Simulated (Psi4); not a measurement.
# CH6AlNO (SMILES [CH3][Al]([NH2])[OH]) at DSD-PBEP86/6-31G(d) (density fitting for correlation, spherical functions)

What is the vertical ionisation energy of CH6AlNO at DSD-PBEP86/6-31G* (density fitting for correlation, spherical functions)? 

The results are computed with Psi4 1.11.

1 further run of the same task is left out (set aside as unsound or not needed).

## (1) The system as given

CH6AlNO has 10 atoms, charge 0, and is taken as a singlet. As SMILES, `[CH3][Al]([NH2])[OH]`. The coordinates come from a PBE0-D4/def2-TZVP relaxation. This is one conformer, not always the lowest.

Bond lengths: C1–Al2 1.941 Å, Al2–N3 1.771 Å, Al2–O4 1.701 Å, C1–H5 1.094 Å, C1–H6 1.094 Å, C1–H7 1.093 Å, N3–H8 1.007 Å, N3–H9 1.006 Å, O4–H10 0.955 Å. Some angles: C1–Al2–N3 121.8°, C1–Al2–O4 118.1°, N3–Al2–O4 120.1°, Al2–C1–H5 111.0°, Al2–C1–H6 110.9°, Al2–C1–H7 112.4°, Al2–N3–H8 123.8°, Al2–N3–H9 126.3°, Al2–O4–H10 124.7°, H5–C1–H6 106.7°.

## (2) The energy at DSD-PBEP86/6-31G(d) (density fitting for correlation, spherical functions)

Contents of ch6alno.xyz:

```xyz
10
CH6AlNO
C     -1.256300     1.059400    -0.079900
Al     0.360100    -0.011800    -0.153900
N      0.497500    -1.553400     0.706800
O      1.665800     0.571500    -1.074400
H     -1.627800     1.276900    -1.085300
H     -1.064700     2.023600     0.399900
H     -2.058000     0.565600     0.474700
H     -0.239800    -1.950800     1.265800
H      1.301300    -2.159000     0.719500
H      2.504900     0.126700    -1.170100
```

Contents of ch6alno_ase.py:

```python
import numpy as np
from ase.calculators.psi4 import Psi4
from ase.io import read

atoms = read('ch6alno.xyz')
calc = Psi4(atoms=atoms, method='dsd-pbep86', basis='6-31G*', memory='2200MB', num_threads=1, charge=0, multiplicity=1, label='calc')
calc.psi4.set_options({'puream': True, 'e_convergence': 1e-09, 'd_convergence': 1e-08, 'scf_type': 'pk', 'dft_radial_points': 99, 'dft_spherical_points': 590, 'num_frozen_docc': 8})
atoms.calc = calc

print(f'energy: {atoms.get_potential_energy():.6f} eV')
```

On the command line:

```sh
python ch6alno_ase.py
```

calc.dat (excerpt; [...] marks lines left out):

```text
[...]
  Running in c1 symmetry.
[...]
  Nuclear repulsion =  157.806078875420610
[...]
  Multiplicity = 1
[...]
  Nalpha       = 20
  Nbeta        = 20
[...]
    Number of basis functions: 72
[...]
   @RKS iter   1:  -412.95475624884529   -9.01069e-01   1.16032e-02 DIIS/ADIIS
[...]
   @RKS iter  11:  -413.26703617024106   -5.62750e-12   4.96352e-09 DIIS
[...]
    Orbital Energies [Eh]
    ---------------------
    Doubly Occupied:
       1A    -57.577082     2A    -20.026822     3A    -15.085855
       4A    -10.814041     5A     -4.598398     6A     -2.994294
       7A     -2.991539     8A     -2.989726     9A     -1.173166
      10A     -1.004253    11A     -0.830552    12A     -0.605811
      13A     -0.579000    14A     -0.521752    15A     -0.483597
      16A     -0.481371    17A     -0.432156    18A     -0.420312
      19A     -0.378273    20A     -0.342413
[...]
  @RKS Final Energy:  -413.26703617024106
   => Energetics <=
    Nuclear Repulsion Energy =            157.8060788754206101
    One-Electron Energy =                -884.9731105216551441
    Two-Electron Energy =                 325.8412309487913490
    DFT Exchange-Correlation Energy =     -11.9412354727978069
    Empirical Dispersion Energy =           0.0000000000000000
    VV10 Nonlocal Energy =                  0.0000000000000000
    Total Energy =                       -413.2670361702410560
[...]
 Multipole Moments:
 ------------------------------------------------------------------------------------
     Multipole            Electronic (a.u.)      Nuclear  (a.u.)        Total (a.u.)
 ------------------------------------------------------------------------------------
 L = 1.  Multiply by 2.5417464519 to convert [e a0] to [Debye]
 Dipole X            :          3.3148640           -3.1322418            0.1826222
 Dipole Y            :         -0.6636097           -0.0705135           -0.7341232
 Dipole Z            :         -1.0772304            1.4406581            0.3634277
 Magnitude           :                                                    0.8392660
[...]
```

The script printed:

```text
energy: -11253.154775 eV
```

It took 18 s on 1 thread of Intel Xeon Platinum 8259CL at 2.50GHz (Skylake/Cascade Lake), shared host; peak memory 1.2 GiB.

## (3) The doublet cation, same level

Contents of ch6alno.in:

```
memory 2200 mb

molecule system {
  1 2
  C
  Al 1 1.94054
  N 2 1.770936 1 121.77729
  O 2 1.700709 3 120.13547 1 179.84048
  H 1 1.093685 2 110.95664 4 54.93087
  H 1 1.093892 5 106.70331 2 120.96385
  H 1 1.092768 5 107.89139 6 115.5064
  H 3 1.006985 2 123.81596 4 -179.92181
  H 3 1.006483 8 109.89386 2 179.91628
  H 4 0.954513 2 124.70489 3 -0.36498
  units angstrom
  symmetry c1
}

set {
  basis 6-31G*
  reference uks
  puream true
  e_convergence 1e-09
  d_convergence 1e-08
  scf_type pk
  dft_radial_points 99
  dft_spherical_points 590
  num_frozen_docc 8
  maxiter 100
}

e, wfn = energy('dsd-pbep86', return_wfn=True)
```

On the command line:

```sh
psi4 ch6alno.in ch6alno.out -n 1
```

ch6alno.out (excerpt; [...] marks lines left out):

```text
[...]
  Running in c1 symmetry.
[...]
  Nuclear repulsion =  157.806073312178654
[...]
  Multiplicity = 2
[...]
  Nalpha       = 20
  Nbeta        = 19
[...]
    Number of basis functions: 72
[...]
   @UKS iter   1:  -412.71803576692400   -6.64349e-01   9.42724e-03 ADIIS/DIIS
[...]
   @UKS iter  16:  -412.94062756940184   -2.89901e-12   5.31397e-09 DIIS
[...]
   @S^2 Observed:                7.557314989E-01
[...]
    Orbital Energies [Eh]
    ---------------------
    Alpha Occupied:
       1A    -57.818688     2A    -20.221649     3A    -15.500866
       4A    -10.986827     5A     -4.840898     6A     -3.236029
       7A     -3.234810     8A     -3.230476     9A     -1.422140
      10A     -1.362656    11A     -0.999316    12A     -0.951143
      13A     -0.893909    14A     -0.809272    15A     -0.788358
      16A     -0.649166    17A     -0.646969    18A     -0.627105
      19A     -0.605656    20A     -0.564384
    Alpha Virtual:
      21A     -0.136201    22A     -0.113181    23A     -0.053940
      24A     -0.040071    25A     -0.021326    26A      0.029874
[...]
  @UKS Final Energy:  -412.94062756940184
   => Energetics <=
    Nuclear Repulsion Energy =            157.8060733121786541
    One-Electron Energy =                -875.2614853176525003
    Two-Electron Energy =                 316.3593419216311986
    DFT Exchange-Correlation Energy =     -11.8445574855591946
    Empirical Dispersion Energy =           0.0000000000000000
    VV10 Nonlocal Energy =                  0.0000000000000000
    Total Energy =                       -412.9406275694018404
[...]
 Multipole Moments:
 ------------------------------------------------------------------------------------
     Multipole            Electronic (a.u.)      Nuclear  (a.u.)        Total (a.u.)
 ------------------------------------------------------------------------------------
 L = 1.  Multiply by 2.5417464519 to convert [e a0] to [Debye]
 Dipole X            :          0.0079216           -0.0115845           -0.0036629
 Dipole Y            :         -0.4897105           -2.2361443           -2.7258547
 Dipole Z            :          4.3417467           -2.6250580            1.7166888
 Magnitude           :                                                    3.2213845
[...]
```

It took 35 s on 1 thread of Intel Xeon Platinum 8259CL at 2.50GHz (Skylake/Cascade Lake), shared host; peak memory 1.2 GiB.

## (4) Outcome

Level: DSD-PBEP86/6-31G* (density fitting for correlation, spherical functions), 8 core orbitals frozen.

```
                                                                quantity          value
                                           singlet CH6AlNO: total energy  -413.54581 Eh
                      singlet CH6AlNO: HOMO energy (SCF part's orbitals)       -9.32 eV
                      singlet CH6AlNO: LUMO energy (SCF part's orbitals)        2.31 eV
                    singlet CH6AlNO: HOMO–LUMO gap (SCF part's orbitals)       11.63 eV
                                            doublet cation: total energy  -413.19879 Eh
doublet cation: HOMO energy (SCF part's orbitals) (highest over α and β)      -15.36 eV
 doublet cation: LUMO energy (SCF part's orbitals) (lowest over α and β)       -8.68 eV
                                                    doublet cation: ⟨S²⟩          0.756
                      vertical ionisation energy (to the doublet cation)       9.443 eV
```

**Reading.** The vertical ionisation energy comes to 9.44 eV (911 kJ/mol). The negative HOMO energy of the first species, 9.32 eV, lies 0.13 eV below that difference.
